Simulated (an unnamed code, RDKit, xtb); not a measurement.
# C3H10O2Si2: which of the isomers drawn lies lowest?

Which of a sample of isomers of C3H10O2Si2 is the most stable in the gas at 298.15 K, and what are its properties? The sample is small against all isomers, and the most stable one of this formula need not be in it.

Plan: many cheap relaxations first (GFN2-xTB), then density-functional screening, relaxation at B3LYP-D3(BJ)/def2-SVP, vibrations (at GFN2-xTB) and a final energy. The numbers are computed, not measured.

### Step 1. Drawing up candidates

Isomers were taken from a list of plausible structures; this is a sample, not all of them. That gives 14 candidates.

```tsv
label	SMILES	spin
c130	CO[SiH2]O/C=C/[SiH3]	singlet
c219	C[SiH](C)OC(=O)[SiH3]	singlet
c236	C=C(OC)[SiH2]O[SiH3]	singlet
c289	C=C([SiH3])[Si](C)(O)O	singlet
c341	CO[C@H]1C[SiH2]O[SiH2]1	singlet
c369	C[Si@@H]1CCO[SiH2]O1	singlet
c414	O=C[C@@H](C[SiH3])[SiH2]O	singlet
c448	O[C@@H]1C[C@@H]1[SiH2]O[SiH3]	singlet
c499	CO[C@@H]1C[Si@@H]1O[SiH3]	singlet
c527	COC[Si@@H]1CO[SiH2]1	singlet
c749	CO[SiH2][SiH]1COC1	singlet
c830	O[SiH](O)C1C[SiH2]C1	singlet
c926	C=CO[SiH2]OC[SiH3]	singlet
c976	CO[Si@@H]1C[SiH2]CO1	singlet
```

Candidates are built by distance geometry, with a force field where one applies, in up to four conformers (letters a to d).

### Step 2. Search with GFN2-xTB

All 46 starts are relaxed the same way. One of them, c749b (taken from a list of plausible isomers, embedded by distance geometry and MMFF94), in full:

start.xyz

```xyz
17
c749b
C      1.304980    -2.090695    -1.189325
C      0.473698     3.084687     0.432388
C     -1.682168     2.992579     0.233604
O      0.986828    -0.961261    -0.341475
O     -0.660592     3.944954     0.555724
Si    -0.400014    -0.064260    -0.675231
Si    -0.554519     1.597047     0.801643
H      1.439139    -1.783620    -2.260195
H      2.229265    -2.516755    -0.865582
H      0.500356    -2.848636    -1.126753
H     -0.259600     0.461867    -2.057422
H     -1.533664    -0.957314    -0.659067
H     -0.746739     1.244439     2.280896
H      1.230224     3.309344     1.254751
H      0.929849     3.111515    -0.495985
H     -2.604482     3.148441     0.830531
H     -1.927176     2.977745    -0.807860
```

Launch:

```
$ xtb start.xyz --gfn 2 --opt
```

What it wrote, cut to the lines that bear on the results:

```text
* xtb version 6.7.1
[...]
          :  # basis functions                  50          :
[...]
          :  # electrons                        42          :
[...]
          :  Hamiltonian                  GFN2-xTB          :
[...]
          :  net charge                          0          :
          :  unpaired electrons                  0          :
[...]
   *** convergence criteria satisfied after 14 iterations ***
[...]
   *** GEOMETRY OPTIMIZATION CONVERGED AFTER 44 ITERATIONS ***
[...]
   *** convergence criteria satisfied after 3 iterations ***
[...]
         ::                     SUMMARY                     ::
         :::::::::::::::::::::::::::::::::::::::::::::::::::::
         :: total energy             -23.105267074398 Eh    ::
         :: gradient norm              0.000552372808 Eh/a0 ::
         :: HOMO-LUMO gap              3.711104158913 eV    ::
         ::.................................................::
         :: SCC energy               -23.307561466350 Eh    ::
         :: -> isotropic ES            0.067564750331 Eh    ::
         :: -> anisotropic ES         -0.003236056404 Eh    ::
         :: -> anisotropic XC         -0.005565156560 Eh    ::
         :: -> dispersion             -0.011078061035 Eh    ::
         :: repulsion energy           0.202294391952 Eh    ::
         :: add. restraining           0.000000000000 Eh    ::
         :: total charge               0.000000000000 e     ::
         :::::::::::::::::::::::::::::::::::::::::::::::::::::
[...]
        21        2.0000           -0.3641851              -9.9100 (HOMO)
        22                         -0.2278045              -6.1989 (LUMO)
[...]
     #   Z          covCN         q      C6AA      α(0)
     1   6          3.686     0.047    19.982     6.399
     2   6          3.663    -0.034    21.456     6.645
     3   6          3.663    -0.034    21.464     6.646
     4   8          1.621    -0.394    20.755     6.149
     5   8          1.807    -0.370    20.248     6.076
     6  14          3.610     0.439    99.474    19.148
     7  14          3.714     0.405    99.478    19.098
     8   1          0.924     0.031     2.569     2.507
     9   1          0.925     0.050     2.320     2.382
    10   1          0.924     0.030     2.591     2.517
    11   1          0.915    -0.081     4.953     3.481
    12   1          0.915    -0.083     5.001     3.498
    13   1          0.914    -0.053     4.180     3.198
    14   1          0.924     0.015     2.812     2.623
[...]
     #   Z sym  total        # sym  WBO       # sym  WBO       # sym  WBO
 ---------------------------------------------------------------------------
     1   6      3.946 --     4      0.998    10      0.986     8      0.985
                             9      0.980
     2   6      3.922 --     5      1.001    14      0.981    15      0.981
                             7      0.872
     3   6      3.922 --     5      1.001    16      0.982    17      0.981
                             7      0.871
     4   8      2.249 --     6      1.163     1      0.998
     5   8      2.018 --     3      1.001     2      1.001
     6  14      3.868 --     4      1.163    12      0.889    11      0.889
                             7      0.796
     7  14      3.487 --    13      0.879     2      0.872     3      0.871
                             6      0.796
     8   1      0.999 --     1      0.985
[...]
molecular dipole:
                 x           y           z       tot (Debye)
 q only:        0.520      -1.552      -0.201
   full:        0.531      -1.595      -0.262       4.325
molecular quadrupole (traceless):
[...]
          | TOTAL ENERGY              -23.105267074398 Eh   |
          | GRADIENT NORM               0.000552372808 Eh/α |
          | HOMO-LUMO GAP               3.711104158913 eV   |
           -------------------------------------------------
[...]
```

### Step 3. The minima found

46 of the 46 relaxations converged; 2 ended on a minimum already found. 44 distinct structures remain, the lowest 22 here:

```tsv
label	start	SMILES after	spin	energy (kcal/mol)
c369a	drawn	C[Si@@H]1CCO[SiH2]O1	singlet	0.0
c369b	drawn	C[Si@@H]1CCO[SiH2]O1	singlet	0.5
c341a	drawn	CO[C@H]1C[SiH2]O[SiH2]1	singlet	43.2
c341b	drawn	CO[C@H]1C[SiH2]O[SiH2]1	singlet	43.4
c448d	drawn	O[C@@H]1C[C@@H]1[SiH2]O[SiH3]	singlet	45.6
c448a	drawn	O[C@@H]1C[C@@H]1[SiH2]O[SiH3]	singlet	45.7
c448c	drawn	O[C@@H]1C[C@@H]1[SiH2]O[SiH3]	singlet	45.7
c448b	drawn	O[C@@H]1C[C@@H]1[SiH2]O[SiH3]	singlet	46.3
c236a	drawn	C=C(OC)[SiH2]O[SiH3]	singlet	48.8
c236b	drawn	C=C(OC)[SiH2]O[SiH3]	singlet	48.9
c976a	drawn	CO[Si@@H]1C[SiH2]CO1	singlet	49.4
c976b	drawn	CO[Si@@H]1C[SiH2]CO1	singlet	49.4
c976c	drawn	CO[Si@@H]1C[SiH2]CO1	singlet	50.3
c130b	drawn	CO[SiH2]O/C=C/[SiH3]	singlet	52.8
c130c	drawn	CO[SiH2]O/C=C/[SiH3]	singlet	52.9
c130a	drawn	CO[SiH2]O/C=C/[SiH3]	singlet	54.1
c926d	drawn	C=CO[SiH2]OC[SiH3]	singlet	55.4
c926b	drawn	C=CO[SiH2]OC[SiH3]	singlet	55.9
c926c	drawn	C=CO[SiH2]OC[SiH3]	singlet	56.5
c926a	drawn	C=CO[SiH2]OC[SiH3]	singlet	56.6
c830c	drawn	O[SiH](O)C1C[SiH2]C1	singlet	56.9
c830a	drawn	O[SiH](O)C1C[SiH2]C1	singlet	57.0
```

### Step 4. Second filter: single points

A choice of the minima (the low ones first, few conformers of a pattern, up to a cap) and the lowest that fell apart get a single point at r2SCAN-D4/def2-SVP on the tight-binding geometry, and one at HF/STO-3G for comparison. The lowest singlets are also tried as triplets at the same geometry (label ending in t). The first, c369a:

input.yaml

```yaml
basis:
  gaussian:
    orbitals: def2-SVP
crystal:
  periodic: [false, false, false]
  atoms:
    - {symbol: C, position_ang: [-1.844227, 1.166106, -0.017632]}
    - {symbol: C, position_ang: [1.308098, 1.098815, -0.206423]}
    - {symbol: C, position_ang: [2.502985, 0.399325, 0.438417]}
    - {symbol: O, position_ang: [2.274975, -0.963231, 0.699406]}
    - {symbol: O, position_ang: [-0.170295, -0.506734, 1.594089]}
    - {symbol: Si, position_ang: [-0.219652, 0.979518, 0.931174]}
    - {symbol: Si, position_ang: [1.059272, -1.585366, 1.569563]}
    - {symbol: H, position_ang: [-1.929467, 0.451933, -0.831425]}
    - {symbol: H, position_ang: [-2.689626, 1.012612, 0.644366]}
    - {symbol: H, position_ang: [-1.929278, 2.163016, -0.436287]}
    - {symbol: H, position_ang: [-0.080575, 1.914949, 2.054329]}
    - {symbol: H, position_ang: [1.109030, 0.619317, -1.166226]}
    - {symbol: H, position_ang: [1.594932, 2.128442, -0.412756]}
    - {symbol: H, position_ang: [3.374666, 0.433379, -0.226550]}
    - {symbol: H, position_ang: [2.765959, 0.910167, 1.372593]}
    - {symbol: H, position_ang: [1.416676, -1.760584, 2.972067]}
    - {symbol: H, position_ang: [0.626640, -2.754685, 0.827794]}
hamiltonian:
  xc: r2scan
  dispersion: d4
scf:
  lower_state_search: off
```

Launch:

```
$ dft run input.yaml --threads 4 --pin off --max-ram 7830MiB --events-out events.jsonl --progress --plain --runs-dir runs
```

What it wrote, cut to the lines that bear on the results:

```text
Warning: RAYON_NUM_THREADS=4 ignored (pool sized by the plan → 4); use --threads N
Functional definition: r2SCAN
  name "r2SCAN"
[...]
1732 factors; their error is unknown
[...]
mean field -23110.93463792 eV, -849.3111827895 hartree, gradient 5.5e-6 eV, S^2 0.000000; 0 other end points of the search recorded, 0 dependent functions left out
reference -23110.93465088 eV, -849.3111832657 hartree; 36, 36 occupied and 120, 120 virtual orbitals, 1732 factors
Total energy: -23111.05536580 eV, -849.3156194573 hartree
Checks for a lower state left out: stability, starts, cluster_reference, orbital_swaps, neighbouring_geometries, increment
```

Run time: 2.5 s. Hardware: 4 threads of Arm Neoverse V1, shared host; peak memory 0.22 GiB.

Relative energies in kcal/mol, each column from its lowest structure that stays in one piece:

```tsv
label	SMILES	spin	GFN2-xTB	HF/STO-3G	r2SCAN-D4/def2-SVP
c369a	C[Si@@H]1CCO[SiH2]O1	singlet	0.0	0.0	0.0
c369b	C[Si@@H]1CCO[SiH2]O1	singlet	0.5	0.0	0.3
c341a	CO[C@H]1C[SiH2]O[SiH2]1	singlet	43.2	30.9	51.0
c341b	CO[C@H]1C[SiH2]O[SiH2]1	singlet	43.4	30.4	51.5
c369at	C[Si@@H]1CCO[SiH2]O1	triplet	–	–	159.8
c341at	CO[C@H]1C[SiH2]O[SiH2]1	triplet	–	–	197.6
```

### Step 5. Third filter: density-functional geometries

3 candidates are relaxed at B3LYP-D3(BJ)/def2-SVP (chosen among the lowest in one piece, one conformer a pattern, with other spins of them). The first, c369a:

Edit input.yaml of step 4 so:

```diff
@@ -1,4 +1 @@
-basis:
-  gaussian:
-    orbitals: def2-SVP
 crystal:
@@ -23,6 +20,6 @@
     - {symbol: H, position_ang: [0.626640, -2.754685, 0.827794]}
-hamiltonian:
-  xc: r2scan
-  dispersion: d4
-scf:
-  lower_state_search: off
+basis:
+  gaussian: {orbitals: def2-SVP}
+hamiltonian: {xc: {name: B3LYP}, dispersion: d3bj}
+scf: {lower_state_search: off}
+relax: {f_tol: 0.006}
```

Launch:

```
$ dft run input.yaml --threads 4 --pin off --max-ram 7830MiB --events-out events.jsonl --progress --plain --runs-dir runs
```

What it wrote, cut to the lines that bear on the results:

```text
Warning: RAYON_NUM_THREADS=4 ignored (pool sized by the plan → 4); use --threads N
[...]
Functional definition: B3LYP
  name "B3LYP"
[...]
1657 factors; integrals over basis functions are off by at most 5.5e-4 eV
[...]
mean field -23117.47564112 eV, -849.5515602235 hartree, gradient 6.6e-6 eV, S^2 0.000000; 0 other end points of the search recorded, 0 dependent functions left out
[...]
reference -23117.47594765 eV, -849.5515714881 hartree; 36, 36 occupied and 120, 120 virtual orbitals, 1657 factors
relax step   1: F+E_penalty+E_count = -23118.28103599 eV  Δ(F+E_penalty+E_count) = +0.000e0 eV  max|allowed force component| = 1.254e0 eV/Å  Δτ_max = 0.0000 Å  (15 SCF iters, accepted)
[...]
relax step   3: F+E_penalty+E_count = -23118.51341076 eV  Δ(F+E_penalty+E_count) = -3.329e-2 eV  max|allowed force component| = 1.905e-1 eV/Å  Δτ_max = 0.0515 Å  (20 SCF iters, accepted)
[...]
Atom 8 at    -2.718855     1.071099     0.596708 Å, force     0.000090     0.000178    -0.000033 eV/Å
Atom 9 at    -1.890650     2.239117    -0.466449 Å, force     0.000188     0.000004     0.000120 eV/Å
Atom 10 at    -0.181785     1.950328     2.042942 Å, force    -0.000057     0.000002    -0.000204 eV/Å
Atom 11 at     1.070494     0.712045    -1.169569 Å, force     0.000337     0.000061     0.000159 eV/Å
Atom 12 at     1.555104     2.186586    -0.313047 Å, force     0.000195     0.000038    -0.000019 eV/Å
Atom 13 at     3.375276     0.467540    -0.242468 Å, force    -0.000041     0.000688    -0.000317 eV/Å
Atom 14 at     2.781752     0.798087     1.395333 Å, force    -0.000010     0.000091     0.000456 eV/Å
Atom 15 at     1.600545    -1.706258     2.975845 Å, force    -0.000123    -0.000180    -0.000215 eV/Å
Atom 16 at     0.690378    -2.966332     1.080948 Å, force    -0.000087     0.000053    -0.000075 eV/Å
Dipole moment:    -0.034910     0.324615    -0.169501 e Å
Checks for a lower state left out: stability, starts, cluster_reference, orbital_swaps, neighbouring_geometries, increment
```

Run time: 30 s. Hardware: 4 threads of Arm Neoverse V1, shared host; peak memory 0.43 GiB.

Energy change by step (eV): 0.0000, -0.1991, -0.2324, -0.2384, -0.2421, -0.2429, -0.2432, -0.2434, -0.2435, -0.2435, -0.2436.

After the run. Some bond lengths: C2–C3 1.537 Å, C3–O4 1.422 Å, C1–Si6 1.869 Å, C2–Si6 1.897 Å, O5–Si6 1.682 Å, O4–Si7 1.667 Å, O5–Si7 1.664 Å, C1–H8 1.102 Å, C1–H9 1.102 Å, C1–H10 1.103 Å, Si6–H11 1.494 Å, C2–H12 1.104 Å, C2–H13 1.104 Å, C3–H14 1.102 Å, C3–H15 1.109 Å, Si7–H16 1.490 Å. Some angles: C2–C3–O4 111.8°, C3–C2–Si6 112.6°, C3–O4–Si7 122.5°, C1–Si6–C2 112.8°, C1–Si6–O5 109.9°, C2–Si6–O5 105.6°, Si6–O5–Si7 127.4°, O4–Si7–O5 107.5°, C2–C3–H14 110.6°, C2–C3–H15 110.2°.

### Step 6. Ranking at B3LYP-D3(BJ)/def2-SVP

```tsv
label	spin	r2SCAN-D4/def2-SVP (kcal/mol)	B3LYP-D3(BJ)/def2-SVP, relaxed (kcal/mol)	time	note
c369a	singlet	0.0	0.0	30 s	
c341a	singlet	51.0	50.4	26 s	
c369at	triplet	159.8	96.1	2.5 min	fell apart (C[Si@@H]1CCO[SiH]O1.[H])
```

c369a: Some bond lengths: C2–C3 1.537 Å, C3–O4 1.422 Å, C1–Si6 1.869 Å, C2–Si6 1.897 Å, O5–Si6 1.682 Å, O4–Si7 1.667 Å, O5–Si7 1.664 Å, C1–H8 1.102 Å, C1–H9 1.102 Å, C1–H10 1.103 Å, Si6–H11 1.494 Å, C2–H12 1.104 Å, C2–H13 1.104 Å, C3–H14 1.102 Å, C3–H15 1.109 Å, Si7–H16 1.490 Å. Some angles: C2–C3–O4 111.8°, C3–C2–Si6 112.6°, C3–O4–Si7 122.5°, C1–Si6–C2 112.8°, C1–Si6–O5 109.9°, C2–Si6–O5 105.6°, Si6–O5–Si7 127.4°, O4–Si7–O5 107.5°, C2–C3–H14 110.6°, C2–C3–H15 110.2°.

c341a: Some bond lengths: C2–C3 1.552 Å, C1–O4 1.405 Å, C2–O4 1.424 Å, C3–Si6 1.904 Å, O5–Si6 1.686 Å, C2–Si7 1.921 Å, O5–Si7 1.682 Å, C1–H8 1.107 Å, C1–H9 1.108 Å, C1–H10 1.100 Å, C2–H11 1.109 Å, C3–H12 1.102 Å, C3–H13 1.105 Å, Si6–H14 1.488 Å, Si6–H15 1.489 Å, Si7–H16 1.484 Å. Some angles: C2–C3–Si6 105.9°, C3–C2–O4 111.8°, C3–C2–Si7 105.0°, O4–C2–Si7 104.0°, C1–O4–C2 115.5°, C3–Si6–O5 99.4°, Si6–O5–Si7 115.7°, C2–Si7–O5 99.2°, C2–C3–H12 112.1°, C2–C3–H13 109.3°.

c369at: Bond lengths: C2–C3 1.536 Å, C3–O4 1.422 Å, C1–Si6 1.869 Å, C2–Si6 1.894 Å, O5–Si6 1.685 Å, O4–Si7 1.672 Å, O5–Si7 1.674 Å, C1–H8 1.102 Å, C1–H9 1.102 Å, C1–H10 1.103 Å, Si6–H11 1.493 Å, C2–H12 1.105 Å, C2–H13 1.104 Å, C3–H14 1.102 Å, C3–H15 1.108 Å, Si7–H16 1.510 Å. Some angles: C2–C3–O4 113.3°, C3–C2–Si6 112.5°, C3–O4–Si7 128.2°, C1–Si6–C2 112.9°, C1–Si6–O5 110.4°, C2–Si6–O5 105.0°, Si6–O5–Si7 128.2°, O4–Si7–O5 107.3°, C2–C3–H14 110.5°, C2–C3–H15 109.9°.

### Step 7. Are they minima? Harmonic frequencies

The lowest few in one piece go on as finalists (c369at drops out). In this search the thermal terms come from GFN2-xTB at its own nearest minimum. The first, c369a:

start.xyz

```xyz
17
c369a
C     -1.839566     1.219339    -0.050231
C      1.293053     1.123592    -0.169308
C      2.496452     0.365592     0.414467
O      2.232568    -1.025422     0.541647
O     -0.213323    -0.578344     1.557788
Si    -0.257252     0.975187     0.913543
Si     1.078551    -1.627328     1.582638
H     -1.902626     0.502151    -0.884289
H     -2.718855     1.071099     0.596708
H     -1.890650     2.239117    -0.466449
H     -0.181785     1.950328     2.042942
H      1.070494     0.712045    -1.169569
H      1.555104     2.186586    -0.313047
H      3.375276     0.467540    -0.242468
H      2.781752     0.798087     1.395333
H      1.600545    -1.706258     2.975845
H      0.690378    -2.966332     1.080948
```

Launch:

```
$ xtb start.xyz --gfn 2 --ohess tight
```

What it wrote, cut to the lines that bear on the results:

```text
* xtb version 6.7.1
[...]
          :  # basis functions                  50          :
[...]
          :  # electrons                        42          :
[...]
          :  Hamiltonian                  GFN2-xTB          :
[...]
          :  net charge                          0          :
          :  unpaired electrons                  0          :
[...]
   *** convergence criteria satisfied after 13 iterations ***
[...]
   *** GEOMETRY OPTIMIZATION CONVERGED AFTER 12 ITERATIONS ***
[...]
   *** convergence criteria satisfied after 3 iterations ***
[...]
         ::                     SUMMARY                     ::
         :::::::::::::::::::::::::::::::::::::::::::::::::::::
         :: total energy             -23.267021931513 Eh    ::
         :: gradient norm              0.000293703259 Eh/a0 ::
         :: HOMO-LUMO gap              5.680991758698 eV    ::
         ::.................................................::
         :: SCC energy               -23.498806045334 Eh    ::
         :: -> isotropic ES            0.075913634732 Eh    ::
         :: -> anisotropic ES          0.002762517782 Eh    ::
         :: -> anisotropic XC         -0.001130420241 Eh    ::
         :: -> dispersion             -0.012906880559 Eh    ::
         :: repulsion energy           0.231784113822 Eh    ::
         :: add. restraining           0.000000000000 Eh    ::
         :: total charge              -0.000000000000 e     ::
         :::::::::::::::::::::::::::::::::::::::::::::::::::::
[...]
        21        2.0000           -0.3893781             -10.5955 (HOMO)
        22                         -0.1806056              -4.9145 (LUMO)
[...]
molecular dipole:
                 x           y           z       tot (Debye)
 q only:       -0.083       0.381       0.013
   full:        0.028       0.506      -0.258       1.446
molecular quadrupole (traceless):
[...]
          | TOTAL ENERGY              -23.267021931523 Eh   |
          | TOTAL ENTHALPY            -23.130217073600 Eh   |
          | TOTAL FREE ENERGY         -23.175301724823 Eh   |
          | GRADIENT NORM               0.000293732856 Eh/α |
[...]
```

### Step 8. Thermal terms of the finalists

As xtb prints them, at 298.15 K, with its own treatment of low modes:

```tsv
label	SMILES	spin	lowest mode (cm⁻¹)	zero-point (kcal/mol)	G − E (kcal/mol)
c369a	C[Si@@H]1CCO[SiH2]O1	singlet	60	79.2	57.6
c341a	CO[C@H]1C[SiH2]O[SiH2]1	singlet	50	77.2	55.8
```

### Step 9. The final energy

Each finalist gets a single point at CCSD(T)/def2-SVP + MP2/def2-TZVPP - MP2/def2-SVP.

c369a, CCSD(T)/def2-SVP:

input.yaml

```yaml
crystal:
  periodic: [false, false, false]
  atoms:
    - {symbol: C, position_ang: [-1.839566, 1.219339, -0.050231]}
    - {symbol: C, position_ang: [1.293053, 1.123592, -0.169308]}
    - {symbol: C, position_ang: [2.496452, 0.365592, 0.414467]}
    - {symbol: O, position_ang: [2.232568, -1.025422, 0.541647]}
    - {symbol: O, position_ang: [-0.213323, -0.578344, 1.557788]}
    - {symbol: Si, position_ang: [-0.257252, 0.975187, 0.913543]}
    - {symbol: Si, position_ang: [1.078551, -1.627328, 1.582638]}
    - {symbol: H, position_ang: [-1.902626, 0.502151, -0.884289]}
    - {symbol: H, position_ang: [-2.718855, 1.071099, 0.596708]}
    - {symbol: H, position_ang: [-1.890650, 2.239117, -0.466449]}
    - {symbol: H, position_ang: [-0.181785, 1.950328, 2.042942]}
    - {symbol: H, position_ang: [1.070494, 0.712045, -1.169569]}
    - {symbol: H, position_ang: [1.555104, 2.186586, -0.313047]}
    - {symbol: H, position_ang: [3.375276, 0.467540, -0.242468]}
    - {symbol: H, position_ang: [2.781752, 0.798087, 1.395333]}
    - {symbol: H, position_ang: [1.600545, -1.706258, 2.975845]}
    - {symbol: H, position_ang: [0.690378, -2.966332, 1.080948]}
basis:
  gaussian: {orbitals: def2-SVP}
correlation: {method: ccsd_t, frozen_orbitals: {H: 0, O: 1, Si: 5, C: 1}}
```

Launch:

```
$ dft run input.yaml --threads 4 --pin off --max-ram 7830MiB --events-out events.jsonl --progress --plain --runs-dir runs
```

What it wrote, cut to the lines that bear on the results:

```text
Warning: RAYON_NUM_THREADS=4 ignored (pool sized by the plan → 4); use --threads N
Functional definition: HF
  name "HF"
[...]
1545 factors; integrals over basis functions are off by at most 1.2e-3 eV
[...]
mean field -23042.01866703 eV, -846.7785675723 hartree, gradient 1.9e-6 eV, S^2 0.000000; 0 other end points of the search recorded, 0 dependent functions left out
15 core orbitals not correlated: weight in the atoms' cores, before any rotation towards them, 1.000 or more for the frozen orbitals, at most 0.000 for the correlated occupied ones
reference -23042.01866703 eV, -846.7785675723 hartree; 21, 21 occupied and 120, 120 virtual orbitals, 1545 factors
second order -26.54231483 eV of doubles, -0.00000000 eV of singles
cycle   1  -27.61310916 eV  change    -1.1e0 eV  update   1.2e-1
[...]
cycle   8  -28.50018369 eV  change    4.4e-5 eV  update   5.0e-5
perturbative correction -0.78462177 eV, -0.0288343183 hartree
Total energy: -23071.30347250 eV, -847.8547643231 hartree
```

It took 38 s on 4 threads of Arm Neoverse V1, shared host; peak memory 1.5 GiB.

[end of part 1 of 2]
